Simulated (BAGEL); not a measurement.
# HF/6-31G(d) (density fitting with qzvpp-jkfit, spherical functions) run of BHSClF (SMILES FB(S)Cl)

What is the vertical singlet–triplet gap of BHSClF at HF/6-31G* (density fitting with qzvpp-jkfit, spherical functions)? 

The calculation is run with BAGEL 1.2.2.

30 further runs of the same task are left out: 30 set aside as unsound or not needed.

### Step 1. Starting point

BHSClF has 5 atoms, charge 0, and is taken as a singlet. As SMILES, `FB(S)Cl`. Geometry: relaxed at PBE0-D4/def2-TZVP. This is one conformer, not always the lowest.

Bond lengths: F1–B2 1.319 Å, B2–S3 1.794 Å, B2–Cl4 1.749 Å, S3–H5 1.344 Å. Angles: F1–B2–S3 121.9°, F1–B2–Cl4 118.8°, S3–B2–Cl4 119.3°, B2–S3–H5 95.1°.

### Step 2. The energy at HF/6-31G(d) (density fitting with qzvpp-jkfit, spherical functions)

Contents of hf.json:

```json
{ "bagel" : [

{
  "title" : "molecule",
  "basis" : "6-31gs.json",
  "df_basis" : "qzvpp-jkfit",
  "angstrom" : "true",
  "geometry" : [
    { "atom" : "F", "xyz" : [      -0.530000,      -1.166500,       0.714900 ] },
    { "atom" : "B", "xyz" : [      -0.425100,      -0.151000,      -0.119600 ] },
    { "atom" : "S", "xyz" : [       1.059600,       0.851000,      -0.211000 ] },
    { "atom" : "Cl", "xyz" : [      -1.776300,       0.224400,      -1.165000 ] },
    { "atom" : "H", "xyz" : [       1.721700,       0.168500,       0.739200 ] }
  ]
},

{
  "title" : "hf",
  "charge" : 0
},

{
  "title" : "print",
  "file" : "orbitals.molden",
  "orbitals" : "true"
}

]}
```

The basis set 6-31G* is read from a file made from the Basis Set Exchange's data (not shown).

Started as:

```console
$ BAGEL_NUM_THREADS=1 BAGEL hf.json > hf.out
```

The log of the run:

```text
* using 1 threads per process

  ===============================================================
  ===============================================================

  *** Geometry ***

  { "atom" : "F", "xyz" : [     -1.001555,     -2.204366,      1.350965 ] },
  { "atom" : "B", "xyz" : [     -0.803323,     -0.285349,     -0.226011 ] },
  { "atom" : "S", "xyz" : [      2.002354,      1.608157,     -0.398732 ] },
  { "atom" : "Cl", "xyz" : [     -3.356721,      0.424055,     -2.201531 ] },
  { "atom" : "H", "xyz" : [      3.253541,      0.318419,      1.396886 ] },

  Number of auxiliary basis functions:      426

  Since a DF basis is specified, we compute 2- and 3-index integrals:
    o Being stored without compression. Storage requirement is 0.015 GB

  Number of basis functions:       66
  Number of electrons      :       48

    * METHOD: MOLECULE                             0.17

  *** RHF ***

  === Nuclear Repulsion ===
   184.4371123517

      * DIIS with orbital gradients will be used.

  === RHF iteration (6-31gs.json) ===
      0       -981.70587945          0.01774357           0.05
      1       -981.78965213          0.01109203           0.05
      2       -981.82360500          0.00143657           0.05
      3       -981.82484998          0.00026383           0.05
      4       -981.82489936          0.00007149           0.05
      5       -981.82490359          0.00001870           0.05
      6       -981.82490382          0.00000741           0.05
      7       -981.82490385          0.00000153           0.05
      8       -981.82490385          0.00000048           0.05
      9       -981.82490385          0.00000014           0.05
     10       -981.82490385          0.00000005           0.05
     11       -981.82490385          0.00000002           0.06
     12       -981.82490385          0.00000001           0.05
    * SCF iteration converged.

    * Permanent dipole moment:
           (   -0.454817,     0.088433,    -0.318974) a.u.

    * METHOD: HF                                   0.82

    * METHOD: PRINT                                0.01

  ===============================================================
```

Run time: 1.2 s. Hardware: 1 thread of Arm Neoverse V2, shared host.

### Step 3. The triplet, same level

Contents of hf.json:

```json
{ "bagel" : [

{
  "title" : "molecule",
  "basis" : "6-31gs.json",
  "df_basis" : "qzvpp-jkfit",
  "angstrom" : true,
  "geometry" : [
    { "atom" : "F", "xyz" : [   -0.530000,   -1.166500,    0.714900 ] },
    { "atom" : "B", "xyz" : [   -0.425100,   -0.151000,   -0.119600 ] },
    { "atom" : "S", "xyz" : [    1.059600,    0.851000,   -0.211000 ] },
    { "atom" : "Cl", "xyz" : [   -1.776300,    0.224400,   -1.165000 ] },
    { "atom" : "H", "xyz" : [    1.721700,    0.168500,    0.739200 ] }
  ]
},
{ "title" : "uhf", "charge" : 0, "nopen" : 2 },
{ "title" : "print", "file" : "orbitals.molden", "orbitals" : true }

]}
```

The basis set 6-31G* is read from a file made from the Basis Set Exchange's data (not shown).

Started as:

```console
$ BAGEL_NUM_THREADS=1 BAGEL hf.json > hf.out
```

The log of the run:

```text
* using 1 threads per process

  ===============================================================
  ===============================================================

  *** Geometry ***

  { "atom" : "F", "xyz" : [     -1.001555,     -2.204366,      1.350965 ] },
  { "atom" : "B", "xyz" : [     -0.803323,     -0.285349,     -0.226011 ] },
  { "atom" : "S", "xyz" : [      2.002354,      1.608157,     -0.398732 ] },
  { "atom" : "Cl", "xyz" : [     -3.356721,      0.424055,     -2.201531 ] },
  { "atom" : "H", "xyz" : [      3.253541,      0.318419,      1.396886 ] },

  Number of auxiliary basis functions:      426

  Since a DF basis is specified, we compute 2- and 3-index integrals:
    o Being stored without compression. Storage requirement is 0.015 GB

  Number of basis functions:       66
  Number of electrons      :       48

    * METHOD: MOLECULE                             0.17

  *** Open-shell HF ***

  === Nuclear Repulsion ===
   184.4371123517

      * DIIS with orbital gradients will be used.

  === UHF iteration (6-31gs.json) ===
      0       -981.44110414          0.03756015           0.11
      1       -981.56720476          0.02165790           0.10
      2       -981.59562577          0.01260910           0.10
      3       -981.60846800          0.00109090           0.10
      4       -981.60904368          0.00035816           0.10
      5       -981.60914725          0.00015068           0.11
      6       -981.60918076          0.00004059           0.10
      7       -981.60918380          0.00001255           0.10
      8       -981.60918419          0.00000446           0.10
      9       -981.60918428          0.00000130           0.10
     10       -981.60918431          0.00000056           0.10
     11       -981.60918432          0.00000033           0.10
     12       -981.60918432          0.00000018           0.10
     13       -981.60918432          0.00000010           0.10
     14       -981.60918432          0.00000007           0.10
     15       -981.60918432          0.00000005           0.10
     16       -981.60918432          0.00000004           0.10
     17       -981.60918432          0.00000002           0.10
     18       -981.60918432          0.00000002           0.10
     19       -981.60918432          0.00000001           0.10
    * SCF iteration converged.

    * S^2 (UHF) is 2.0212

    * Permanent dipole moment:
           (   -2.308993,    -0.896155,    -0.438438) a.u.

    * METHOD: UHF                                  2.21

    * METHOD: PRINT                                0.01

  ===============================================================
```

Run time: 2.6 s. Hardware: 1 thread of Arm Neoverse V2, shared host.

### Step 4. Outcome

Level: HF/6-31G* (density fitting with qzvpp-jkfit, spherical functions).

| quantity | value |
| --- | --- |
| singlet: total energy | -981.82490 Eh |
| singlet: dipole moment | 1.43 D |
| singlet: HOMO energy | -11.23 eV |
| singlet: LUMO energy | 3.46 eV |
| singlet: HOMO–LUMO gap | 14.68 eV |
| triplet: total energy | -981.60918 Eh |
| triplet: dipole moment | 6.39 D |
| triplet: ⟨S²⟩ | 2.021 |
| vertical energy of the triplet above the singlet | 5.870 eV |

**Reading.** At this shape the triplet lies 5.87 eV (135 kcal/mol) above the singlet.
